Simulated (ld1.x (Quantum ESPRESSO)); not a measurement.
# A PAW potential for mercury, from input to tests

Do these settings give a usable potential? It is generated, then checked for transferability, scattering, ghosts and hardness.

Method: ld1.x (Quantum ESPRESSO) 7.5, LDA (PW92), scalar-relativistic.

## (1) Settings

Typed settings, in words:

- element: mercury (Hg, Z = 80)
- type: PAW
- frozen core: [Kr] 4d10 4f14
- valence charge: 20
- reference configuration: 5s2 5p6 5d10 6s2 6p0
- partial waves: 5s (bound): rcut 1.15, rcutus 1.40 bohr; 6s (bound): rcut 1.15, rcutus 1.40 bohr; 5p (bound): rcut 1.35, rcutus 1.40 bohr; 6p (bound, empty): rcut 1.35, rcutus 1.40 bohr; 5d (bound): rcut 1.65, rcutus 1.85 bohr; 5d channel at -0.4 Ry: rcut 1.65, rcutus 1.85 bohr
- local potential: all-electron potential smoothed inside 1.20 bohr (lloc = -2)
- core correction: Bessel-smoothed model core inside 0.65 bohr
- augmentation charge: BESSEL, radius 1.05 bohr

An earlier all-electron run gives the scale for the radii.

All-electron outer shells of the reference configuration (LDA (PW92), scalar-relativistic, ld1.x):

```
shell  level (eV)  outermost node (bohr)  outermost maximum (bohr)
   4d     -348.68                   0.20                      0.40
   5s     -118.56                   0.47                      0.82
   4f      -96.33                      –                      0.37
   5p      -66.76                   0.51                      0.92
   5d      -10.07                   0.55                      1.17
   6s       -7.13                   1.08                      2.21
   6p       -1.18                   1.27                      3.26
```

## (2) Generation

Input file Hg.in:

```
 &input
   title='Hg', zed=80., rel=1, dft='PW', iswitch=3,
   config='[Xe] 4f14 5d10 6s2 6p0',
   nld=3, rlderiv=2.00, eminld=-11.0, emaxld=5.0, deld=0.04
 /
 &inputp
   pseudotype=3, lpaw=.true., tm=.true., lloc=-2, rcloc=1.20,
   nlcc=.true., new_core_ps=.true., rcore=0.65,
   which_augfun='BESSEL', rmatch_augfun=1.05,
   file_pseudopw='Hg.UPF', file_wfcaegen='ae.wfc', file_wfcncgen='nc.wfc', file_beta='beta', file_chi='chi', file_wfcusgen='us.wfc'
 /
6
5S  1  0   2.00   0.00  1.15  1.40  0.0
6S  2  0   2.00   0.00  1.15  1.40  0.0
5P  2  1   6.00   0.00  1.35  1.40  0.0
6P  3  1   0.00   0.00  1.35  1.40  0.0
5D  3  2  10.00   0.00  1.65  1.85  0.0
5D  3  2   0.00  -0.40  1.65  1.85  0.0
 &test
   configts(1)='5s2 5p6 5d10 6s2 6p0'
 /
```

The run is started by

```
$ ld1.x < Hg.in > Hg.out
```

What the program wrote to Hg.out (without the banner and most projector matrices):

```text
     Program LD1 v.7.5
     --------------------------- All-electron run ----------------------------

     Hg
     scalar relativistic calculation

     atomic number is 80.00
     dft =PW   lsd =0 sic =0 latt =0  beta=0.20 tr2=1.0E-14
     Exchange-correlation= PW
                           (   1   4   0   0   0   0   0)
     mesh =1279 r(mesh) =  98.78773 a.u. xmin = -7.00 dx = 0.01250
     1 Ry =  13.60569312 eV, c = 137.03599908

     n l     nl                  e(Ry)          e(Ha)          e(eV)
     1 0     1S 1( 2.00)     -6109.3419     -3054.6709    -83121.8307
     2 0     2S 1( 2.00)     -1082.8636      -541.4318    -14733.1098
     2 1     2P 1( 6.00)      -934.0125      -467.0063    -12707.8875
     3 0     3S 1( 2.00)      -256.9416      -128.4708     -3495.8682
     3 1     3P 1( 6.00)      -213.9488      -106.9744     -2910.9215
     4 0     4S 1( 2.00)       -56.4431       -28.2215      -767.9468
     4 1     4P 1( 6.00)       -42.3458       -21.1729      -576.1441
     3 2     3D 1(10.00)      -168.6771       -84.3386     -2294.9695
     5 0     5S 1( 2.00)        -8.7139        -4.3570      -118.5589
     5 1     5P 1( 6.00)        -4.9068        -2.4534       -66.7605
     4 2     4D 1(10.00)       -25.6277       -12.8139      -348.6826
     4 3     4F 1(14.00)        -7.0798        -3.5399       -96.3250
     5 2     5D 1(10.00)        -0.7401        -0.3700       -10.0691
     6 0     6S 1( 2.00)        -0.5239        -0.2620        -7.1283
     6 1     6P 1( 0.00)        -0.0870        -0.0435        -1.1835

     final scf error:  6.2E-15 reached in  37 iterations

     Etot =  -39223.948284 Ry,  -19611.974142 Ha, -533669.003419 eV

     Ekin =   44033.233741 Ry,   22016.616871 Ha,  599102.665495 eV
     Encl =  -97747.019435 Ry,  -48873.509717 Ha,-1329915.950119 eV
     Eh   =   15209.060212 Ry,    7604.530106 Ha,  206929.805929 eV
     Exc  =    -719.222802 Ry,    -359.611401 Ha,   -9785.524725 eV

     normalization and overlap integrals

     s(1S/1S) =  1.000000  <r> =   0.0166  <r2> =    0.0004  r(max) =   0.0102
     s(2S/2S) =  1.000000  <r> =   0.0700  <r2> =    0.0058  r(max) =   0.0589
     s(2P/2P) =  1.000000  <r> =   0.0633  <r2> =    0.0049  r(max) =   0.0488
     s(3S/3S) =  1.000000  <r> =   0.1808  <r2> =    0.0374  r(max) =   0.1662
     s(3P/3P) =  1.000000  <r> =   0.1822  <r2> =    0.0385  r(max) =   0.1662
     s(4S/4S) =  1.000000  <r> =   0.3995  <r2> =    0.1801  r(max) =   0.3746
     s(4P/4P) =  1.000000  <r> =   0.4258  <r2> =    0.2060  r(max) =   0.3938
     s(3D/3D) =  1.000000  <r> =   0.1651  <r2> =    0.0319  r(max) =   0.1361
     s(5S/5S) =  1.000000  <r> =   0.9003  <r2> =    0.9094  r(max) =   0.8232
     s(5P/5P) =  1.000000  <r> =   1.0386  <r2> =    1.2205  r(max) =   0.9212
     s(4D/4D) =  1.000000  <r> =   0.4492  <r2> =    0.2331  r(max) =   0.4037
     s(4F/4F) =  1.000000  <r> =   0.4826  <r2> =    0.2811  r(max) =   0.3653
     s(5D/5D) =  1.000000  <r> =   1.5013  <r2> =    2.6962  r(max) =   1.1682
     s(6S/6S) =  1.000000  <r> =   2.6781  <r2> =    8.2411  r(max) =   2.2100
     s(6P/6P) =  1.000000  <r> =   4.3611  <r2> =   22.8725  r(max) =   3.2559

     ------------------------ End of All-electron run ------------------------

     --------------------- Generating PAW atomic setup --------------------

      Generating local potential from pseudized AE potential:
      Matching radius rcloc =   1.2000
      Enforcing V''(0)=0 (lloc=-2)

      Local pseudo, rcloc= 1.213 Estimated cut-off energy=    21.77 Ry

      Computing core charge for nlcc:

       r > 0.66 : true rho core
      Core charge pseudized with two Bessel functions
      Integrated core pseudo-charge :  38.01
      Wfc-us  5S rcutus= 1.409  Estimated cut-off energy=    27.89 Ry
      Wfc-us  6S rcutus= 1.409  Estimated cut-off energy=    55.53 Ry
      Wfc-us  5P rcutus= 1.409  Estimated cut-off energy=    42.09 Ry
      Wfc-us  6P rcutus= 1.409  Estimated cut-off energy=    71.35 Ry
      Wfc-us  5D rcutus= 1.855  Estimated cut-off energy=    34.00 Ry
      Wfc-us  5D rcutus= 1.855  Estimated cut-off energy=    35.74 Ry

     Required augmentation: BESSEL   radius:    1.050000
     Suggested rho cutoff for augmentation:  88.86 Ry

     Estimated PAW energy = -989.885258 Ryd

     The PAW screened D coefficients
    13.83165     5.65136     0.00000     0.00000     0.00000     0.00000
     5.65136     2.12858     0.00000     0.00000     0.00000     0.00000
     0.00000     0.00000     2.77962     0.71171     0.00000     0.00000
     0.00000     0.00000     0.71171     0.14018     0.00000     0.00000
     0.00000     0.00000     0.00000     0.00000    -0.02937    -0.00346
     0.00000     0.00000     0.00000     0.00000    -0.00346     0.00715

     The PAW descreened D coefficients (US)
    -1.44224    -1.30843     0.00000     0.00000     0.00000     0.00000
    -1.30843    -1.04816     0.00000     0.00000     0.00000     0.00000
     0.00000     0.00000    -0.90273    -0.51979     0.00000     0.00000
     0.00000     0.00000    -0.51979    -0.22644     0.00000     0.00000
     0.00000     0.00000     0.00000     0.00000     2.94402     1.81243
     0.00000     0.00000     0.00000     0.00000     1.81243     1.11504

     ------------------- End of pseudopotential generation -------------------

     [... the all-electron block is printed once more ...]


     Computing logarithmic derivative in   2.01223
     Computing logarithmic derivative in   2.01223
     Computing the partial wave expansion
     R is outside the sphere for l=    0 j= 0.00
     R is outside the sphere for l=    0 j= 0.00
     R is outside the sphere for l=    1 j= 0.00
     R is outside the sphere for l=    1 j= 0.00
     R is outside the sphere for l=    2 j= 0.00
     R is outside the sphere for l=    2 j= 0.00

     ---------------------- Testing the pseudopotential ----------------------

     Hg
     scalar relativistic calculation

     atomic number is 80.00   valence charge is 20.00
     dft = SLA  PW   NOGX NOGC   lsd =0 sic =0 latt =0  beta=0.20 tr2=1.0E-14
     mesh =1279 r(mesh) =  98.78773 xmin = -7.00 dx = 0.01250

     n l     nl             e AE (Ry)        e PS (Ry)    De AE-PS (Ry)
     1 0     5S   1( 2.00)       -8.71392       -8.71385       -0.00007
     2 1     5P   1( 6.00)       -4.90681       -4.90676       -0.00005
     3 2     5D   1(10.00)       -0.74006       -0.74004       -0.00003
     2 0     6S   1( 2.00)       -0.52392       -0.52391       -0.00001
     3 1     6P   1( 0.00)       -0.08699       -0.08698       -0.00001

     eps = 8.2E-15  iter =  6

     Etot =  -39223.948284 Ry,  -19611.974142 Ha, -533669.003419 eV
     Etotps =  -989.885263 Ry,    -494.942631 Ha,  -13468.075111 eV

     Ekin =     516.497130 Ry,     258.248565 Ha,    7027.301446 eV
     Encl =   -1050.037462 Ry,    -525.018731 Ha,  -14286.487475 eV
     Ehrt =     262.878052 Ry,     131.439026 Ha,    3576.638105 eV
     Ecxc =    -719.222983 Ry,    -359.611491 Ha,   -9785.527188 eV
     (Ecc =    -194.724038 Ry,     -97.362019 Ha,   -2649.355505 eV)

     ---------------------- End of pseudopotential test ----------------------
```

Run time: 3.2 s. Hardware: 1 thread of Neoverse-V1, shared host. (Generation and the later configuration tests together.)

Partial waves on a coarse radial grid (AE all-electron, PS pseudo):

```
r (bohr)    6s AE    6s PS
   0.093  -0.0650  -0.1964
   0.185  -0.0510  -0.3710
   0.278   0.1878  -0.5104
   0.370   0.1656  -0.5999
   0.463  -0.0161  -0.6362
   0.555  -0.1950  -0.6197
   0.648  -0.3017  -0.5573
   0.740  -0.3236  -0.4609
   0.833  -0.2782  -0.3410
   0.925  -0.1895  -0.2118
   1.018  -0.0765  -0.0800
   1.110   0.0429   0.0451
   1.203   0.1607   0.1627
   1.295   0.2681   0.2687
   1.388   0.3642   0.3642
   1.480   0.4456   0.4456
   1.573   0.5140   0.5140
   1.665   0.5686   0.5686
   1.758   0.6118   0.6118
   1.850   0.6437   0.6437
   1.943   0.6665   0.6665
   2.035   0.6809   0.6809
   2.128   0.6885   0.6885
   2.220   0.6900   0.6900
   2.313   0.6865   0.6865
   2.405   0.6790   0.6790
```

(Continued in part 2 of 2.)
